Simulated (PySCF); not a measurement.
# OsBr4: ligand-field states, part 2 of 3

PySCF 2.14.0. Atoms count from 0.

## 5. Ligand-field states: state-averaged CASSCF (angle to the S4 axis at 60°)

What the job is given:

```
{"job": {"kind": "lf", "basis": {"metal": "x2c-TZVPall", "ligand": "x2c-SVPall"}, "nevpt": true, "reuse": true}, "charge": 0, "metal": "Os", "open_shell": "d4"}
Os     0.000000     0.000000     0.000000
Br     1.451323     1.451323     1.185000
Br    -1.451323    -1.451323     1.185000
Br    -1.451323     1.451323    -1.185000
Br     1.451323    -1.451323    -1.185000
```

Level: state-averaged CASSCF of the metal d shell, SC-NEVPT2 on the averaged canonical orbitals, state-interaction spin-orbit coupling.

The log of the run:

```text
basis functions 209, electrons 216, active (4e, 5o)
start from the orbitals of the previous structure
stage 1: DIIS on the effective Fock matrix, level shift 0.30
cycle   1  E = -27663.6644876154  dE = -2.766e+04  max|g| = 1.110e+02
cycle   2  E = -27668.0351065067  dE = -4.371e+00  max|g| = 4.853e-01
cycle   3  E = -27668.3317651887  dE = -2.967e-01  max|g| = 1.491e-01
cycle   4  E = -27668.3788200869  dE = -4.705e-02  max|g| = 8.212e-02
cycle   5  E = -27668.3904966201  dE = -1.168e-02  max|g| = 6.219e-02
cycle   6  E = -27668.3949479115  dE = -4.451e-03  max|g| = 3.830e-02
cycle   7  E = -27668.3963142784  dE = -1.366e-03  max|g| = 2.100e-02
cycle   8  E = -27668.3968047908  dE = -4.905e-04  max|g| = 1.256e-02
cycle   9  E = -27668.3969737709  dE = -1.690e-04  max|g| = 6.861e-03
cycle  10  E = -27668.3970276677  dE = -5.390e-05  max|g| = 3.574e-03
...
cycle  32  E = -27668.3970569173  dE = -4.173e-09  max|g| = 6.723e-05
cycle  33  E = -27668.3970569207  dE = -3.340e-09  max|g| = 5.623e-05
cycle  34  E = -27668.3970569232  dE = -2.503e-09  max|g| = 4.699e-05
cycle  35  E = -27668.3970569249  dE = -1.706e-09  max|g| = 3.869e-05
cycle  36  E = -27668.3970569261  dE = -1.193e-09  max|g| = 3.161e-05
cycle  37  E = -27668.3970569269  dE = -8.004e-10  max|g| = 2.568e-05
cycle  38  E = -27668.3970569273  dE = -4.620e-10  max|g| = 2.202e-05
cycle  39  E = -27668.3970569276  dE = -3.056e-10  max|g| = 1.881e-05
cycle  40  E = -27668.3970569278  dE = -2.037e-10  max|g| = 1.672e-05
stage 2: quasi-Newton rotations from the point of smallest gradient
cycle  42  E = -27668.3970569284  dE = -5.530e-10  max|g| = 6.254e-06
converged average energy = -27668.3970569284

 mult deg   label        CASSCF/cm-1   NEVPT2/cm-1
   1   1   1A1                 0.0           0.0
   5   1   5B2             -1352.2        4172.1
   3   2   3E               3091.8        5558.0
   3   2   3E               4657.1        6947.7
   1   2   1E               7209.3        9496.3
   3   1   3A2              7800.8       10670.0
   5   2   5E               5335.7       10970.0
   3   1   3B2              9014.8       12757.0
   3   1   3A1              9573.0       13230.6
   1   2   1E              13088.5       13881.5
   3   1   3A2             10385.1       14360.0
   1   1   1A2             11988.8       14488.6
   3   1   3B2             10875.7       14600.4
   3   1   3B1             14318.9       17391.2
   3   1   3B2             15411.6       17534.9
   3   1   3A2             14427.3       17563.7
   1   1   1B2             14086.1       17758.8
   1   1   1A1             14614.6       18045.1
   1   1   1B1             16300.3       19902.6
   3   2   3E              15885.7       20005.0
   3   2   3E              16310.6       20347.7
   1   1   1B2             18753.4       20364.3
   5   1   5B1             14504.2       20916.2
   1   1   1B1             19102.0       21304.3
   3   2   3E              17710.2       21370.5
   1   1   1A2             19192.2       21540.9
   5   1   5A1             16433.0       22815.8
   3   2   3E              19825.3       23388.4
   3   1   3A2             21433.4       23572.5
   1   2   1E              21103.8       24169.1
   1   1   1B2             23403.4       24322.6
   1   1   1A1             22230.4       24520.2
   3   2   3E              22323.6       25177.9
   1   2   1E              23370.2       26946.0
   3   1   3B1             23555.9       27162.6
   1   2   1E              25677.1       27734.9
   3   1   3A2             25524.9       28241.9
   3   2   3E              25813.5       28477.5
   1   1   1B2             27341.3       28848.2
   1   1   1A1             27294.6       29555.8
   1   2   1E              27629.1       29613.0
   1   1   1B1             28598.2       29665.9
   3   1   3B1             25798.4       30158.9
   3   1   3B2             26874.6       30493.7
   3   1   3A1             26462.6       30807.6
   3   2   3E              29068.1       30857.9
   3   1   3A1             28404.7       31727.5
   1   1   1A1             29874.8       32567.2
   1   1   1B1             30277.7       32597.1
   3   1   3B1             31045.0       32968.9
   1   2   1E              33573.4       33493.5
   1   1   1B2             32910.5       33847.5
   3   1   3A1             32049.9       34137.3
   1   1   1A2             32642.2       34385.2
   3   1   3B1             35375.3       35140.1
   1   1   1B1             33507.8       35473.2
   1   2   1E              35890.7       35740.2
   3   2   3E              35204.1       36046.7
   1   1   1A1             34106.1       36051.9
   3   1   3B2             36985.1       36458.2

spin-orbit levels / cm-1
      0.00  x1  1A1 0.51 3E 0.31 3A2 0.06
   5298.14  x1  5B2 0.57 3E 0.36
   6285.03  x2  5B2 0.54 3E 0.36 5E 0.04
   6548.37  x1  5B2 0.60 1A1 0.23 3E 0.06
   6840.82  x1  5B2 0.57 3E 0.31 3E 0.06
   8749.96  x1  3E 0.79 3E 0.08 1B1 0.04
   9269.81  x2  3E 0.58 5E 0.13 3E 0.10
   9534.33  x1  3E 0.58 3E 0.14 5E 0.11
   9692.23  x1  3E 0.71 5E 0.12 3E 0.08
   9794.61  x1  3E 0.56 5E 0.13 1A1 0.11
   9995.95  x1  3E 0.76 5E 0.10 3E 0.05
  11084.89  x2  5B2 0.23 3A2 0.23 5E 0.20
  11093.89  x1  3E 0.48 5B2 0.40 3E 0.07
  11602.66  x2  1E 0.50 3B2 0.11 5E 0.09
  11911.97  x1  3A2 0.37 5E 0.27 3E 0.15
  12153.04  x2  3E 0.22 5E 0.20 3A2 0.14
  12741.67  x1  3E 0.41 5B2 0.28 3E 0.21
  13399.18  x1  3E 0.41 5B2 0.20 3E 0.12
  14484.38  x2  5E 0.60 3B2 0.16 3B2 0.06
  14589.58  x1  5E 0.54 3B2 0.26 3B2 0.05
  15073.92  x2  1E 0.41 3A1 0.20 5E 0.09
  15926.94  x1  5E 0.73 1A2 0.09 3E 0.07
  16167.68  x2  5E 0.81 3E 0.06 3E 0.06
  16358.55  x1  5E 0.80 3E 0.07 3E 0.07
  16437.14  x1  1A2 0.50 3E 0.20 5E 0.10
  17695.07  x2  3A2 0.38 5E 0.35 3A2 0.07
  17779.16  x1  3B2 0.67 5E 0.18 5B1 0.05
  17801.19  x1  5E 0.40 3A2 0.34 3A2 0.10
  17890.07  x2  3B2 0.39 3A1 0.22 5E 0.18
  18058.74  x1  3A1 0.77 3E 0.11 3E 0.04
```

Run time: 1.7 min. Hardware: 1 thread of Intel Xeon Platinum 8259CL at 2.50GHz, shared host; peak memory 0.68 GiB.

Warnings kept with the result: strongly covalent, metal-shell active space is small for this complex.

Key values:

```tsv
quantity	value
spin-orbit constant ζ	2297 cm⁻¹
```

Powder susceptibility:

```tsv
T (K)	χT (cm³ K/mol)	μ(eff)
2	0.000	0.06
20	0.004	0.18
100	0.019	0.39
300	0.058	0.68
```

## 6. Ligand-field states: state-averaged CASSCF (angle to the S4 axis at 65°)

What the job is given:

```
{"job": {"kind": "lf", "basis": {"metal": "x2c-TZVPall", "ligand": "x2c-SVPall"}, "nevpt": true, "reuse": true}, "charge": 0, "metal": "Os", "open_shell": "d4"}
Os     0.000000     0.000000     0.000000
Br     1.518830     1.518830     1.001605
Br    -1.518830    -1.518830     1.001605
Br    -1.518830     1.518830    -1.001605
Br     1.518830    -1.518830    -1.001605
```

With the program's defaults for keys left out, this is: state-averaged CASSCF of the metal d shell, SC-NEVPT2 on the averaged canonical orbitals, state-interaction spin-orbit coupling.

The log of the run:

```text
basis functions 209, electrons 216, active (4e, 5o)
start from the orbitals of the previous structure
stage 1: DIIS on the effective Fock matrix, level shift 0.30
cycle   1  E = -27666.7747604781  dE = -2.767e+04  max|g| = 6.415e+01
cycle   2  E = -27668.2665730112  dE = -1.492e+00  max|g| = 2.709e-01
cycle   3  E = -27668.3656873719  dE = -9.911e-02  max|g| = 8.099e-02
cycle   4  E = -27668.3794301684  dE = -1.374e-02  max|g| = 3.488e-02
cycle   5  E = -27668.3832290673  dE = -3.799e-03  max|g| = 2.505e-02
cycle   6  E = -27668.3841381896  dE = -9.091e-04  max|g| = 1.699e-02
cycle   7  E = -27668.3845451553  dE = -4.070e-04  max|g| = 9.345e-03
cycle   8  E = -27668.3846485692  dE = -1.034e-04  max|g| = 5.048e-03
cycle   9  E = -27668.3846923340  dE = -4.376e-05  max|g| = 2.897e-03
cycle  10  E = -27668.3847062126  dE = -1.388e-05  max|g| = 1.713e-03
...
cycle  33  E = -27668.3847136187  dE = -6.476e-10  max|g| = 6.238e-05
cycle  34  E = -27668.3847136198  dE = -1.139e-09  max|g| = 5.814e-05
cycle  35  E = -27668.3847136210  dE = -1.171e-09  max|g| = 5.338e-05
cycle  36  E = -27668.3847136222  dE = -1.153e-09  max|g| = 4.863e-05
cycle  37  E = -27668.3847136231  dE = -9.859e-10  max|g| = 4.554e-05
cycle  38  E = -27668.3847136238  dE = -6.839e-10  max|g| = 4.289e-05
cycle  39  E = -27668.3847136243  dE = -5.130e-10  max|g| = 4.063e-05
cycle  40  E = -27668.3847136254  dE = -1.030e-09  max|g| = 3.586e-05
stage 2: quasi-Newton rotations from the point of smallest gradient
cycle  42  E = -27668.3847136281  dE = -2.721e-09  max|g| = 1.380e-05
cycle  43  E = -27668.3847136286  dE = -5.566e-10  max|g| = 4.828e-06
converged average energy = -27668.3847136286

 mult deg   label        CASSCF/cm-1   NEVPT2/cm-1
   1   1   1A1                 0.0           0.0
   5   1   5B2             -5166.2         991.1
   3   2   3E               1598.8        3958.6
   3   2   3E               2955.0        5829.5
   1   2   1E               5817.8        8317.0
   3   1   3A1              6219.7       10536.3
   3   1   3B2              6807.0       11425.4
   3   1   3A2              7141.5       11700.3
   3   1   3B2              8271.3       12462.6
   1   2   1E              11801.2       12662.2
   3   1   3A2             10172.5       13335.6
   5   2   5E               8228.9       14491.8
   1   1   1A1             10935.1       15059.0
   3   1   3B1             12363.7       15615.6
   1   1   1B2             11286.7       15682.5
   3   1   3A2             13193.0       17040.0
   1   1   1A2             14432.6       17358.5
   1   1   1B1             15940.2       18391.2
   1   1   1B1             14151.8       18450.9
   1   1   1A2             16817.8       19527.9
   3   1   3A2             18443.5       20192.0
   3   1   3B2             17633.2       20595.3
   3   2   3E              15583.4       20988.7
   5   1   5B1             14459.8       21684.9
   1   1   1B2             19340.6       21901.5
   3   2   3E              17809.0       22462.0
   3   2   3E              18280.8       22985.5
   3   2   3E              19584.6       23578.4
   1   1   1A1             21426.9       23697.2
   1   1   1B2             22803.3       23941.3
   1   2   1E              20138.0       25116.1
   5   1   5A1             18553.2       26026.4
   3   2   3E              23389.3       26320.4
   1   2   1E              23396.8       27099.9
   3   2   3E              25137.1       27447.8
   1   1   1B1             26579.4       27631.7
   1   1   1B2             26902.2       28155.2
   1   2   1E              25328.5       28444.5
   1   1   1A1             25462.1       28951.0
   3   1   3A2             25570.7       29766.7
   1   2   1E              28995.8       30932.7
   3   1   3B1             25881.7       31099.2
   3   1   3B1             27243.0       31455.3
   1   2   1E              32136.8       32292.1
   3   1   3A1             27365.0       32299.2
   3   1   3B2             28696.7       33270.8
   3   1   3A1             29792.6       34378.4
   3   2   3E              31636.8       35228.5
   1   1   1A2             32527.4       35294.7
   1   1   1A1             32792.0       35592.0
   1   1   1B1             32438.3       35662.6
   1   1   1A1             33090.2       35741.4
   3   1   3B1             33250.4       36415.1
   1   1   1B2             33820.9       36842.2
   3   1   3A1             33789.0       37019.9
   3   1   3B2             38137.4       38340.7
   3   1   3B1             39101.9       39620.3
   1   1   1B1             37232.6       39780.6
   1   2   1E              38645.2       40204.1
   1   1   1A1             40311.2       40460.8

spin-orbit levels / cm-1
      0.00  x1  1A1 0.40 3E 0.33 5B2 0.15
   3447.80  x1  5B2 0.70 3E 0.25
   4392.59  x2  5B2 0.70 3E 0.24
   4801.56  x1  5B2 0.71 3E 0.24
   5083.74  x1  5B2 0.63 1A1 0.28 3E 0.03
   7573.42  x1  3E 0.85 1B1 0.05 3E 0.04
   9113.61  x1  3E 0.45 3E 0.29 5B2 0.18
   9246.57  x2  3E 0.78 5E 0.05 1E 0.04
   9490.77  x1  3E 0.75 3A1 0.07 3E 0.06
   9745.74  x1  3E 0.77 1A1 0.08 3A2 0.04
   9912.36  x2  3E 0.65 5B2 0.26 3A2 0.03
  10055.94  x1  3E 0.42 3E 0.38 5B2 0.09
  10089.51  x1  3E 0.81 3E 0.04 5E 0.04
  11061.73  x2  1E 0.58 3A2 0.15 3B2 0.09
  11229.15  x1  3E 0.63 5B2 0.21 3E 0.06
  11879.82  x1  3E 0.43 1A1 0.19 5B2 0.17
  13921.74  x2  1E 0.33 3A1 0.31 3B2 0.07
  15415.13  x2  5E 0.43 3A2 0.38
  15680.10  x1  3A2 0.35 5E 0.33 3E 0.11
  15929.51  x1  3A1 0.81 3E 0.10
  16456.73  x2  3A1 0.40 3B2 0.31 1E 0.08
  16624.83  x1  3B2 0.91 3B2 0.04
  16771.14  x2  3B2 0.61 3A2 0.21 3A1 0.06
  16970.89  x1  3B2 0.75 5E 0.06 3E 0.04
  16980.69  x1  3A2 0.89 3A2 0.04
  17639.68  x2  3A2 0.40 1E 0.13 3B2 0.12
  18046.13  x2  5E 0.23 3B2 0.15 1E 0.15
  18701.00  x1  1A1 0.41 3E 0.22 3A2 0.09
  19200.79  x1  5E 0.67 5B1 0.09 3B2 0.07
  19507.65  x2  5E 0.58 1E 0.10 3B2 0.09
```

It took 1.8 min on 1 thread of Intel Xeon Platinum 8259CL at 2.50GHz, shared host; peak memory 0.69 GiB.

Warnings kept with the result: an active orbital is not mainly the metal shell.

An active orbital is only 55 % metal, under the run's own bar for a metal shell, so levels, ζ, ground spin and magnetism of this run may not be those of the metal's shell and are not read here.

## 7. Ligand-field states: state-averaged CASSCF (angle to the S4 axis at 72°)

What the job is given:

```
{"job": {"kind": "lf", "basis": {"metal": "x2c-TZVPall", "ligand": "x2c-SVPall"}, "nevpt": true, "reuse": true}, "charge": 0, "metal": "Os", "open_shell": "d4"}
Os     0.000000     0.000000     0.000000
Br     1.593821     1.593821     0.732370
Br    -1.593821    -1.593821     0.732370
Br    -1.593821     1.593821    -0.732370
Br     1.593821    -1.593821    -0.732370
```

With the program's defaults for keys left out, this is: state-averaged CASSCF of the metal d shell, SC-NEVPT2 on the averaged canonical orbitals, state-interaction spin-orbit coupling.

The log of the run:

```text
basis functions 209, electrons 216, active (4e, 5o)
start from the orbitals of the previous structure
stage 1: DIIS on the effective Fock matrix, level shift 0.30
cycle   1  E = -27665.3145601432  dE = -2.767e+04  max|g| = 9.747e+01
cycle   2  E = -27668.1392535612  dE = -2.825e+00  max|g| = 3.824e-01
cycle   3  E = -27668.3200489072  dE = -1.808e-01  max|g| = 1.300e-01
cycle   4  E = -27667.8925790743  dE =  4.275e-01  max|g| = 2.169e-01
cycle   5  E = -27667.9417508199  dE = -4.917e-02  max|g| = 2.006e-01
cycle   6  E = -27667.9727359968  dE = -3.099e-02  max|g| = 2.861e-01
cycle   7  E = -27668.2511241040  dE = -2.784e-01  max|g| = 3.918e-01
cycle   8  E = -27668.3377266488  dE = -8.660e-02  max|g| = 1.722e-01
cycle   9  E = -27668.3520152766  dE = -1.429e-02  max|g| = 5.814e-02
cycle  10  E = -27668.3537565049  dE = -1.741e-03  max|g| = 5.492e-02
...
cycle  35  E = -27668.3571028838  dE = -6.505e-09  max|g| = 2.086e-04
cycle  36  E = -27668.3571028915  dE = -7.622e-09  max|g| = 1.930e-04
cycle  37  E = -27668.3571028975  dE = -6.006e-09  max|g| = 1.807e-04
cycle  38  E = -27668.3571028987  dE = -1.186e-09  max|g| = 1.801e-04
cycle  39  E = -27668.3571028998  dE = -1.161e-09  max|g| = 1.793e-04
cycle  40  E = -27668.3571029072  dE = -7.429e-09  max|g| = 1.630e-04
stage 2: quasi-Newton rotations from the point of smallest gradient
cycle  43  E = -27668.3571029226  dE = -1.540e-08  max|g| = 9.714e-05
cycle  44  E = -27668.3571029364  dE = -1.377e-08  max|g| = 2.129e-05
cycle  45  E = -27668.3571029385  dE = -2.074e-09  max|g| = 1.167e-05
cycle  46  E = -27668.3571029387  dE = -1.965e-10  max|g| = 3.389e-06
converged average energy = -27668.3571029387

 mult deg   label        CASSCF/cm-1   NEVPT2/cm-1
   5   1   5B2                 0.0           0.0
   1   1   1A1             10078.2        2318.6
   3   2   3E               9306.1        3572.6
   3   2   3E              11067.4        8162.4
   1   2   1E              13960.1        9044.4
   3   1   3A1             12062.9       10270.4
   3   1   3A2             12980.4       11062.9
   3   1   3B2             12822.8       11186.4
   3   1   3B2             13507.1       11555.6
   3   1   3A2             18190.4       13847.0
   1   1   1A1             16378.2       14300.9
   1   2   1E              20021.0       14395.4
   1   1   1B2             17276.9       15323.3
   3   1   3B1             19258.5       15986.3
   1   1   1B1             20340.5       16603.3
   1   1   1A2             20860.5       17609.9
   3   2   3E              20335.1       19820.5
   1   1   1B1             22790.8       20203.9
   1   1   1B2             27131.5       20955.6
   3   1   3A2             23370.5       21475.3
   3   2   3E              23703.3       22202.4
   5   2   5E              22933.1       22909.2
   3   1   3A2             28705.3       23768.0
   1   2   1E              24504.3       23838.0
   1   1   1A1             29456.9       25284.6
   5   1   5B1             25209.8       26553.4
   1   1   1A2             31437.7       26599.4
   1   1   1A1             28484.2       27202.0
   1   1   1B2             30928.0       27635.7
   1   1   1B1             33803.8       28495.2
   1   2   1E              31991.1       29128.5
   3   2   3E              32064.5       29713.9
   3   2   3E              33138.2       31100.2
   3   1   3B2             34249.6       31310.7
   3   2   3E              36466.5       33584.4
   1   2   1E              37301.3       33969.5
   3   2   3E              38412.7       34668.0
   5   1   5A1             32690.4       35087.4
   3   1   3A2             36862.2       35341.7
   3   1   3B1             38216.1       36255.5
   1   1   1A1             41533.6       36593.5
   3   1   3B1             37498.4       36599.4
   1   1   1B2             41741.2       37058.3
   3   1   3A1             39027.0       37689.7
   1   2   1E              42340.8       37774.0
   1   2   1E              43970.5       38573.3
   1   1   1A2             43343.9       40410.2
   3   1   3B2             42227.6       41125.0
   1   1   1B1             44059.9       41313.4
   1   1   1A1             46582.4       42409.6
   3   1   3A1             43229.3       42982.8
   3   2   3E              45581.8       45007.6
   1   1   1B2             46894.0       45059.4
   3   1   3B2             51063.3       45462.9
   3   1   3A1             47317.3       45600.7
   3   1   3B1             48337.2       46277.5
   1   1   1B1             52214.1       49197.0
   1   1   1B2             56549.2       49580.3
   1   2   1E              52114.5       49711.2
   3   1   3A2             55275.3       50223.9

spin-orbit levels / cm-1
      0.00  x1  5B2 0.37 3E 0.25 1A1 0.22
   1892.30  x1  5B2 0.77 3E 0.16 3E 0.03
   2658.62  x2  5B2 0.76 3E 0.18
   2925.86  x1  5B2 0.74 3E 0.22
   4582.65  x1  5B2 0.48 1A1 0.41 3E 0.06
   5854.54  x1  3E 0.89 1B1 0.06
   7297.81  x1  3E 0.69 5B2 0.23 3E 0.04
   8018.43  x2  3E 0.67 5B2 0.18 3E 0.04
   9455.37  x1  3E 0.69 5B2 0.12 3A1 0.09
   9518.41  x1  3E 0.46 3E 0.39 5B2 0.04
  10282.10  x2  1E 0.44 3A2 0.16 3B2 0.12
  11217.28  x2  3E 0.63 3A1 0.09 3B2 0.07
  11229.84  x1  3E 0.72 3E 0.09 3A1 0.08
  11681.45  x1  3E 0.82 3B1 0.06 3E 0.05
  11731.02  x1  3E 0.83 3B2 0.03 3B2 0.03
  12245.63  x1  1A1 0.30 3E 0.30 3E 0.10
  13473.74  x2  3A1 0.42 1E 0.13 3B2 0.09
  14534.17  x1  3A1 0.75 3E 0.15 3E 0.05
  14993.44  x1  3B2 0.48 3B2 0.29 3E 0.07
  15184.67  x2  3B2 0.33 3A1 0.33 3B2 0.28
  15218.73  x1  3A2 0.78 3E 0.06 3E 0.06
  15385.41  x2  3A2 0.50 3B2 0.30 3B2 0.14
  15670.71  x1  3B2 0.57 3B2 0.41
  16127.05  x1  3A2 0.30 3E 0.23 3A2 0.15
  16428.70  x2  1E 0.33 3A2 0.22 3B2 0.20
  17127.29  x2  3A2 0.69 3E 0.13 1E 0.05
  17861.48  x1  1A1 0.57 3A2 0.38
  17872.51  x2  1E 0.39 3B2 0.15 3B1 0.13
  19334.56  x1  1B2 0.86 3B1 0.10
  20206.08  x1  1B1 0.52 3E 0.31 3E 0.04
```

Wall time 1.9 min (1 thread of Intel Xeon Platinum 8259CL at 2.50GHz, shared host); peak memory 0.68 GiB.

Warnings kept with the result: an active orbital is not mainly the metal shell; spin Hamiltonian not valid, low-lying orbital states.

An active orbital is only 53 % metal, under the run's own bar for a metal shell, so levels, ζ, ground spin and magnetism of this run may not be those of the metal's shell and are not read here.

(Part 2 of 3 ends here.)
